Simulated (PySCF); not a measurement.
# C2H9BSSi: NMR shifts at several levels of theory, part 2 of 2

PySCF 2.14.0. Atoms count from 0. The steps go on from the part before.

### 8 Shielding tensors: CAM-B3LYP/pcSseg-1

Job settings and geometry (Å):

```
{"job": {"kind": "nmr", "xc": "CAM-B3LYP", "basis": "pcSseg-1", "pop": false}, "charge": 0, "multiplicity": 1}
B     -0.761175     1.394507    -0.080213
Si    -0.561228    -0.187382     1.061413
C     -1.659700    -1.705093     1.013464
S      0.510553     0.061977    -0.923627
C      2.142557     0.655502    -0.394400
H     -0.182799     2.426938     0.170161
H     -1.764421     1.409638    -0.758775
H      0.546048    -0.368246     2.051599
H     -2.297816    -1.687053     0.117967
H     -2.319731    -1.703233     1.896442
H     -1.076660    -2.637640     1.023710
H      2.495443     1.377095    -1.143406
H      2.076509     1.152775     0.582183
H      2.834454    -0.195188    -0.339400
```

Level: GIAO CAM-B3LYP/pcSseg-1 NMR shielding, non-relativistic, gas phase.

Output:

```text
coarse grid: 12088 points
cycle   1  E = -793.9998363373  dE =  2.960e-01  |g| = 3.156e-01  |ddm| = 3.190e+00
cycle   2  E = -794.0180552130  dE = -1.822e-02  |g| = 2.311e-01  |ddm| = 6.467e-01
cycle   3  E = -794.0327189088  dE = -1.466e-02  |g| = 3.155e-02  |ddm| = 2.564e-01
cycle   4  E = -794.0329967304  dE = -2.778e-04  |g| = 1.259e-02  |ddm| = 4.500e-02
cycle   5  E = -794.0330389858  dE = -4.226e-05  |g| = 3.340e-03  |ddm| = 1.831e-02
cycle   6  E = -794.0330422837  dE = -3.298e-06  |g| = 6.569e-04  |ddm| = 4.651e-03
final grid: 105648 points
cycle   7  E = -794.0675757958  dE = -1.525e-05  |g| = 3.297e-03  |ddm| = 1.128e-02
cycle   8  E = -794.0675762256  dE = -4.298e-07  |g| = 3.036e-03  |ddm| = 4.780e-03
cycle   9  E = -794.0675784826  dE = -2.257e-06  |g| = 2.055e-04  |ddm| = 2.151e-03
cycle  10  E = -794.0675784927  dE = -1.017e-08  |g| = 8.457e-05  |ddm| = 3.294e-04
cycle  11  E = -794.0675784948  dE = -2.125e-09  |g| = 1.814e-05  |ddm| = 1.544e-04
cycle  12  E = -794.0675784950  dE = -1.100e-10  |g| = 5.017e-06  |ddm| = 2.698e-05
converged SCF energy = -794.0675784950

GIAO shielding tensors (ppm)
atom      isotropic    diamagn.    paramagn.     s11        s22        s33       span
  0 B      124.485     198.613     -74.128    101.530    126.422    145.505     43.975
  1 Si     340.763     881.686    -540.923    272.788    338.011    411.491    138.703
  2 C      186.230     252.797     -66.567    177.134    187.193    194.363     17.229
  3 S      785.066    1060.554    -275.488    574.525    604.791   1175.882    601.358
  4 C      160.249     250.202     -89.953    137.546    154.435    188.768     51.222
  5 H       29.384      30.552      -1.167     25.805     27.942     34.406      8.601
  6 H       29.145      30.588      -1.443     25.834     26.766     34.835      9.002
  7 H       27.539      30.879      -3.339     22.822     26.999     32.797      9.975
  8 H       31.316      30.965       0.350     26.061     29.599     38.286     12.225
  9 H       30.955      28.188       2.767     26.463     27.689     38.713     12.249
 10 H       30.355      30.157       0.198     25.282     28.580     37.203     11.920
 11 H       29.362      29.198       0.164     23.713     26.164     38.209     14.497
 12 H       30.503      30.933      -0.430     24.924     29.364     37.222     12.297
 13 H       29.476      29.960      -0.484     23.711     26.414     38.305     14.594
```

Wall time 17 s (1 thread of Arm Neoverse V2, shared host); peak memory 0.79 GiB.

In short: δ C4 22.2, C2 -3.8, B0 -25.1, Si1 2.6, H7 3.79, H6 2.18 ppm.

### 9 Nuclear shieldings: wB97X-D/pcSseg-1

The job, as its differences from that of step 8:

```diff
@@ -1,2 +1,2 @@
-{"job": {"kind": "nmr", "xc": "CAM-B3LYP", "basis": "pcSseg-1", "pop": false}, "charge": 0, "multiplicity": 1}
+{"job": {"kind": "nmr", "xc": "wB97X-D", "basis": "pcSseg-1", "pop": false}, "charge": 0, "multiplicity": 1}
 B     -0.761175     1.394507    -0.080213
```

Method: GIAO wB97X-D/pcSseg-1 NMR shielding, non-relativistic, gas phase.

Output:

```text
coarse grid: 12088 points
cycle   1  E = -794.0241908250  dE =  3.246e-01  |g| = 2.812e-01  |ddm| = 3.177e+00
cycle   2  E = -794.0440145241  dE = -1.982e-02  |g| = 1.735e-01  |ddm| = 5.803e-01
cycle   3  E = -794.0520104940  dE = -7.996e-03  |g| = 3.228e-02  |ddm| = 1.995e-01
cycle   4  E = -794.0523288642  dE = -3.184e-04  |g| = 1.116e-02  |ddm| = 5.135e-02
cycle   5  E = -794.0523652372  dE = -3.637e-05  |g| = 2.775e-03  |ddm| = 1.956e-02
cycle   6  E = -794.0523680246  dE = -2.787e-06  |g| = 6.179e-04  |ddm| = 5.472e-03
final grid: 105648 points
cycle   7  E = -794.0876947232  dE = -1.237e-04  |g| = 4.824e-03  |ddm| = 3.245e-02
cycle   8  E = -794.0876982181  dE = -3.495e-06  |g| = 3.364e-03  |ddm| = 8.338e-03
cycle   9  E = -794.0877010610  dE = -2.843e-06  |g| = 5.339e-04  |ddm| = 3.332e-03
cycle  10  E = -794.0877011877  dE = -1.267e-07  |g| = 1.639e-04  |ddm| = 1.192e-03
cycle  11  E = -794.0877011997  dE = -1.200e-08  |g| = 4.940e-05  |ddm| = 4.736e-04
cycle  12  E = -794.0877012009  dE = -1.199e-09  |g| = 1.864e-05  |ddm| = 1.250e-04
cycle  13  E = -794.0877012012  dE = -2.506e-10  |g| = 3.843e-06  |ddm| = 7.508e-05
converged SCF energy = -794.0877012012

GIAO shielding tensors (ppm)
atom      isotropic    diamagn.    paramagn.     s11        s22        s33       span
  0 B      127.642     198.864     -71.222    105.743    128.837    148.346     42.603
  1 Si     351.507     881.905    -530.397    283.575    350.162    420.785    137.210
  2 C      188.110     254.188     -66.079    179.368    188.839    196.123     16.755
  3 S      791.752    1060.557    -268.805    588.105    617.042   1170.108    582.003
  4 C      161.983     251.180     -89.197    139.503    156.389    190.055     50.552
  5 H       29.378      30.554      -1.176     25.717     27.903     34.513      8.796
  6 H       29.130      30.541      -1.410     25.740     26.723     34.929      9.189
  7 H       27.523      30.893      -3.371     22.775     26.942     32.850     10.075
  8 H       31.354      31.075       0.279     26.037     29.601     38.423     12.386
  9 H       30.996      28.283       2.714     26.438     27.669     38.883     12.445
 10 H       30.407      30.272       0.135     25.286     28.587     37.347     12.060
 11 H       29.406      29.246       0.159     23.745     26.145     38.327     14.583
 12 H       30.550      30.969      -0.419     24.917     29.386     37.347     12.430
 13 H       29.514      29.990      -0.476     23.728     26.394     38.419     14.691
```

It took 16 s on 1 thread of Arm Neoverse V2, shared host; peak memory 0.78 GiB.

In short: δ C4 22.6, C2 -3.6, B0 -26.0, Si1 1.4, H7 3.86, H6 2.25 ppm.

### 10 Nuclear shieldings: LC-wPBE/pcSseg-1

The job, as its differences from that of step 9:

```diff
@@ -1,2 +1,2 @@
-{"job": {"kind": "nmr", "xc": "wB97X-D", "basis": "pcSseg-1", "pop": false}, "charge": 0, "multiplicity": 1}
+{"job": {"kind": "nmr", "xc": "LC-wPBE", "basis": "pcSseg-1", "pop": false}, "charge": 0, "multiplicity": 1}
 B     -0.761175     1.394507    -0.080213
```

Level: GIAO LC-wPBE/pcSseg-1 NMR shielding, non-relativistic, gas phase.

Output:

```text
coarse grid: 12088 points
cycle   1  E = -793.7761677848  dE =  4.027e-01  |g| = 2.957e-01  |ddm| = 3.170e+00
cycle   2  E = -793.8037994626  dE = -2.763e-02  |g| = 1.534e-01  |ddm| = 5.657e-01
cycle   3  E = -793.8096939853  dE = -5.895e-03  |g| = 3.979e-02  |ddm| = 1.810e-01
cycle   4  E = -793.8102370267  dE = -5.430e-04  |g| = 1.130e-02  |ddm| = 6.585e-02
cycle   5  E = -793.8102789743  dE = -4.195e-05  |g| = 2.771e-03  |ddm| = 2.197e-02
cycle   6  E = -793.8102822489  dE = -3.275e-06  |g| = 6.917e-04  |ddm| = 6.305e-03
final grid: 105648 points
cycle   7  E = -793.8539192798  dE = -4.143e-05  |g| = 7.333e-03  |ddm| = 2.463e-02
cycle   8  E = -793.8539233204  dE = -4.041e-06  |g| = 4.404e-03  |ddm| = 7.220e-03
cycle   9  E = -793.8539265032  dE = -3.183e-06  |g| = 4.034e-04  |ddm| = 3.513e-03
cycle  10  E = -793.8539265581  dE = -5.489e-08  |g| = 1.392e-04  |ddm| = 6.296e-04
cycle  11  E = -793.8539265680  dE = -9.928e-09  |g| = 4.152e-05  |ddm| = 3.692e-04
cycle  12  E = -793.8539265692  dE = -1.161e-09  |g| = 1.367e-05  |ddm| = 1.296e-04
cycle  13  E = -793.8539265694  dE = -1.919e-10  |g| = 4.817e-06  |ddm| = 6.853e-05
converged SCF energy = -793.8539265694

GIAO shielding tensors (ppm)
atom      isotropic    diamagn.    paramagn.     s11        s22        s33       span
  0 B      130.465     199.098     -68.633    107.415    131.678    152.301     44.885
  1 Si     355.547     881.638    -526.091    288.093    357.089    421.458    133.365
  2 C      192.696     254.525     -61.829    184.331    193.122    200.636     16.305
  3 S      815.693    1060.303    -244.610    614.186    642.148   1190.745    576.560
  4 C      168.169     251.343     -83.174    146.908    163.314    194.285     47.377
  5 H       29.337      30.436      -1.099     25.551     27.819     34.641      9.090
  6 H       29.102      30.425      -1.322     25.642     26.582     35.083      9.441
  7 H       27.481      30.778      -3.298     22.704     26.839     32.899     10.195
  8 H       31.275      30.978       0.297     25.769     29.472     38.584     12.815
  9 H       30.963      28.239       2.724     26.241     27.498     39.150     12.909
 10 H       30.392      30.229       0.163     25.132     28.479     37.564     12.432
 11 H       29.415      29.197       0.218     23.566     26.118     38.561     14.995
 12 H       30.540      30.843      -0.303     24.617     29.497     37.505     12.888
 13 H       29.552      29.927      -0.375     23.607     26.395     38.653     15.046
```

It took 21 s on 1 thread of Arm Neoverse V2, shared host; peak memory 0.81 GiB.

In short: δ C4 20.4, C2 -4.1, B0 -29.3, Si1 3.0, H7 3.85, H6 2.22 ppm.

### 11 Nuclear shieldings: PBE0/6-31G

The job, as its differences from that of step 10:

```diff
@@ -1,2 +1,2 @@
-{"job": {"kind": "nmr", "xc": "LC-wPBE", "basis": "pcSseg-1", "pop": false}, "charge": 0, "multiplicity": 1}
+{"job": {"kind": "nmr", "xc": "PBE0", "basis": "6-31G", "pop": true}, "charge": 0, "multiplicity": 1}
 B     -0.761175     1.394507    -0.080213
```

Method: GIAO PBE0/6-31G NMR shielding, non-relativistic, gas phase.

Output:

```text
coarse grid: 12088 points
cycle   1  E = -793.6613546713  dE =  2.812e-01  |g| = 3.645e-01  |ddm| = 3.364e+00
cycle   2  E = -793.6627861691  dE = -1.431e-03  |g| = 3.610e-01  |ddm| = 1.004e+00
cycle   3  E = -793.7055869354  dE = -4.280e-02  |g| = 2.078e-02  |ddm| = 4.741e-01
cycle   4  E = -793.7056868377  dE = -9.990e-05  |g| = 1.155e-02  |ddm| = 4.110e-02
cycle   5  E = -793.7057298899  dE = -4.305e-05  |g| = 1.714e-03  |ddm| = 1.719e-02
cycle   6  E = -793.7057309203  dE = -1.030e-06  |g| = 3.928e-04  |ddm| = 4.139e-03
final grid: 105648 points
cycle   7  E = -793.6482042437  dE = -6.478e-06  |g| = 7.842e-03  |ddm| = 2.167e-02
cycle   8  E = -793.6481962148  dE =  8.029e-06  |g| = 9.429e-03  |ddm| = 1.956e-02
cycle   9  E = -793.6482226216  dE = -2.641e-05  |g| = 5.016e-04  |ddm| = 1.128e-02
cycle  10  E = -793.6482227158  dE = -9.415e-08  |g| = 6.666e-05  |ddm| = 9.879e-04
cycle  11  E = -793.6482227176  dE = -1.870e-09  |g| = 1.717e-05  |ddm| = 1.801e-04
cycle  12  E = -793.6482227178  dE = -1.223e-10  |g| = 4.283e-06  |ddm| = 5.148e-05
converged SCF energy = -793.6482227178

GIAO shielding tensors (ppm)
atom      isotropic    diamagn.    paramagn.     s11        s22        s33       span
  0 B      136.531     199.650     -63.119    115.811    134.103    159.677     43.866
  1 Si     417.129     881.924    -464.796    339.583    444.990    466.812    127.229
  2 C      201.310     252.467     -51.157    192.414    203.961    207.556     15.142
  3 S      851.583    1058.051    -206.468    665.929    688.091   1200.728    534.798
  4 C      176.105     255.279     -79.174    152.531    168.962    206.822     54.291
  5 H       29.732      31.074      -1.343     25.684     28.519     34.993      9.310
  6 H       29.458      30.869      -1.411     25.933     27.091     35.349      9.416
  7 H       28.771      30.637      -1.866     23.591     28.681     34.041     10.450
  8 H       32.310      30.020       2.290     26.427     30.542     39.961     13.534
  9 H       32.265      28.990       3.275     27.296     28.788     40.710     13.414
 10 H       31.537      29.601       1.936     26.032     29.626     38.953     12.922
 11 H       30.520      30.799      -0.280     24.916     27.128     39.515     14.599
 12 H       31.526      31.210       0.316     25.798     30.653     38.128     12.329
 13 H       30.705      30.989      -0.283     25.203     27.249     39.664     14.461
```

It took 6.9 s on 1 thread of Arm Neoverse V2, shared host; peak memory 0.46 GiB.

This run: δ C4 23.4, C2 -1.8, B0 -23.4, Si1 27.6, H7 3.84, H6 3.15 ppm.

### 12 Shielding tensors: PBE0/STO-3G

The job, as its differences from that of step 11:

```diff
@@ -1,2 +1,2 @@
-{"job": {"kind": "nmr", "xc": "PBE0", "basis": "6-31G", "pop": true}, "charge": 0, "multiplicity": 1}
+{"job": {"kind": "nmr", "xc": "PBE0", "basis": "STO-3G", "pop": true}, "charge": 0, "multiplicity": 1}
 B     -0.761175     1.394507    -0.080213
```

With the program's defaults for keys left out, this is: GIAO PBE0/STO-3G NMR shielding, non-relativistic, gas phase.

Output:

```text
coarse grid: 12088 points
cycle   1  E = -784.8058126956  dE = -2.016e-01  |g| = 2.710e-01  |ddm| = 4.331e+00
cycle   2  E = -784.8145723117  dE = -8.760e-03  |g| = 2.379e-01  |ddm| = 8.915e-01
cycle   3  E = -784.8363465184  dE = -2.177e-02  |g| = 1.991e-02  |ddm| = 4.404e-01
cycle   4  E = -784.8364737624  dE = -1.272e-04  |g| = 1.159e-02  |ddm| = 5.626e-02
cycle   5  E = -784.8365276511  dE = -5.389e-05  |g| = 5.655e-04  |ddm| = 2.082e-02
cycle   6  E = -784.8365278015  dE = -1.504e-07  |g| = 1.466e-04  |ddm| = 1.356e-03
final grid: 105648 points
cycle   7  E = -784.8122548790  dE = -4.026e-06  |g| = 5.669e-03  |ddm| = 1.871e-02
cycle   8  E = -784.8122546553  dE =  2.237e-07  |g| = 5.689e-03  |ddm| = 1.766e-02
cycle   9  E = -784.8122665338  dE = -1.188e-05  |g| = 3.144e-04  |ddm| = 9.152e-03
cycle  10  E = -784.8122665752  dE = -4.140e-08  |g| = 1.647e-05  |ddm| = 6.047e-04
cycle  11  E = -784.8122665753  dE = -1.621e-10  |g| = 5.803e-06  |ddm| = 5.449e-05
converged SCF energy = -784.8122665753

GIAO shielding tensors (ppm)
atom      isotropic    diamagn.    paramagn.     s11        s22        s33       span
  0 B      139.683     201.938     -62.255    119.668    132.585    166.795     47.127
  1 Si     508.003     873.514    -365.512    423.752    539.282    560.974    137.222
  2 C      233.433     246.286     -12.853    229.319    233.031    237.950      8.630
  3 S      962.630    1047.083     -84.453    767.933    794.225   1325.730    557.797
  4 C      209.159     248.342     -39.183    192.182    202.189    233.106     40.924
  5 H       30.845      33.008      -2.164     27.285     29.501     35.748      8.463
  6 H       30.665      32.837      -2.171     27.732     28.325     35.939      8.206
  7 H       30.545      33.990      -3.445     25.326     30.323     35.987     10.661
  8 H       32.364      30.995       1.370     26.211     30.332     40.550     14.338
  9 H       32.391      28.967       3.424     27.049     28.565     41.558     14.509
 10 H       32.186      30.541       1.645     26.638     29.535     40.384     13.746
 11 H       31.415      29.984       1.431     25.851     27.747     40.645     14.794
 12 H       31.975      32.658      -0.683     26.015     31.443     38.468     12.453
 13 H       31.679      30.938       0.742     26.324     28.217     40.496     14.172
```

It took 3.2 s on 1 thread of Arm Neoverse V2, shared host; peak memory 0.45 GiB.

In short: δ C4 25.5, C2 1.3, B0 -10.9, Si1 9.6, H7 2.06, H6 1.94 ppm.

### 13 Side by side: NMR shifts

Shifts (ppm) of some atoms, chosen among heavy atoms and hydrogens apart, with basis size and wall time:

```tsv
run	C4	C2	H7	H6	B0	Si1	S3	functions	time
PBE0/pcSseg-1	23.0	-3.4	3.86	2.28	-26.1	-0.8	-287	144	13 s
mPW1PW91/pcSseg-1	23.1	-3.3	3.83	2.26	-25.6	-0.2	-288	144	13 s
WP04/pcSseg-1	24.8	-1.8	3.35	1.92	-20.3	5.5	-266	144	12 s
B97-2/pcSseg-1	23.3	-3.0	3.78	2.24	-25.1	-0.1	-279	144	15 s
BHandHLYP/pcSseg-1	22.0	-3.6	3.68	2.13	-22.5	1.2	-308	144	12 s
CAM-B3LYP/pcSseg-1	22.2	-3.8	3.79	2.18	-25.1	2.6	-298	144	17 s
wB97X-D/pcSseg-1	22.6	-3.6	3.86	2.25	-26.0	1.4	-298	144	16 s
LC-wPBE/pcSseg-1	20.4	-4.1	3.85	2.22	-29.3	3.0	-323	144	21 s
PBE0/6-31G	23.4	-1.8	3.84	3.15	-23.4	27.6	-311	71	6.9 s
PBE0/STO-3G	25.5	1.3	2.06	1.94	-10.9	9.6	-338	42	3.2 s
```

### 14 What came out

The summary covers parts 1 to 2.

| quantity | value |
| --- | --- |
| point group | C1 |
| rotational constants (main isotopes) | 5.48, 1.92, 1.83 GHz |
| 13C shifts against TMS (PBE0/pcSseg-1) | 23.0, -3.4 ppm |
| 1H shifts against TMS (PBE0/pcSseg-1) | 3.86, 2.28, 2.03, 2.01, 1.92, 1.02, 0.86, 0.41, 0.02 ppm |
| 11B shifts against BF3·OEt2 (PBE0/pcSseg-1) | -26.1 ppm |
| 29Si shifts against TMS (PBE0/pcSseg-1) | -0.8 ppm |
| 33S shifts against CS2 (PBE0/pcSseg-1) | -287 ppm |
| range of the shift of S3 (minimal bases aside) | -323 to -266 ppm |
| property runs in this session | 10, of which 0 failed and 1 gave unsound results |

Single values in the summary come from the first sound run of each kind (PBE0/pcSseg-1), which need not be the best level. The start of the PBE0/def2-SVP relaxation was shaken at random by about 0.01 Å, so part of the energy gained, and of the first lengths quoted, undoes that. The optimisation took 26 steps and gained 0.870 eV; among the close pairs (by a distance rule), B0–S3 changed most, from 3.275 to 2.026 Å. That is a new bond, so the results belong to the closed-up structure, not to the formula as drawn. No frequency check was run at this level, so the end point may be a saddle. The frame itself reshapes: B0···S3 goes from 3.27 to 2.03 Å. The structure rearranged or came apart on optimisation; the results belong to the end geometry, not to the formula as drawn. Shifts at one fixed geometry are not the observed spectrum, which averages over the motion. At PBE0/pcSseg-1: The largest span, 578 ppm, is at S3, where the paramagnetic term is -277 ppm. Leaving out the minimal-basis runs, which are unusable for shieldings: Across the 9 runs the shift of S3 moves most, between -323 (LC-wPBE/pcSseg-1) and -266 ppm (WP04/pcSseg-1).
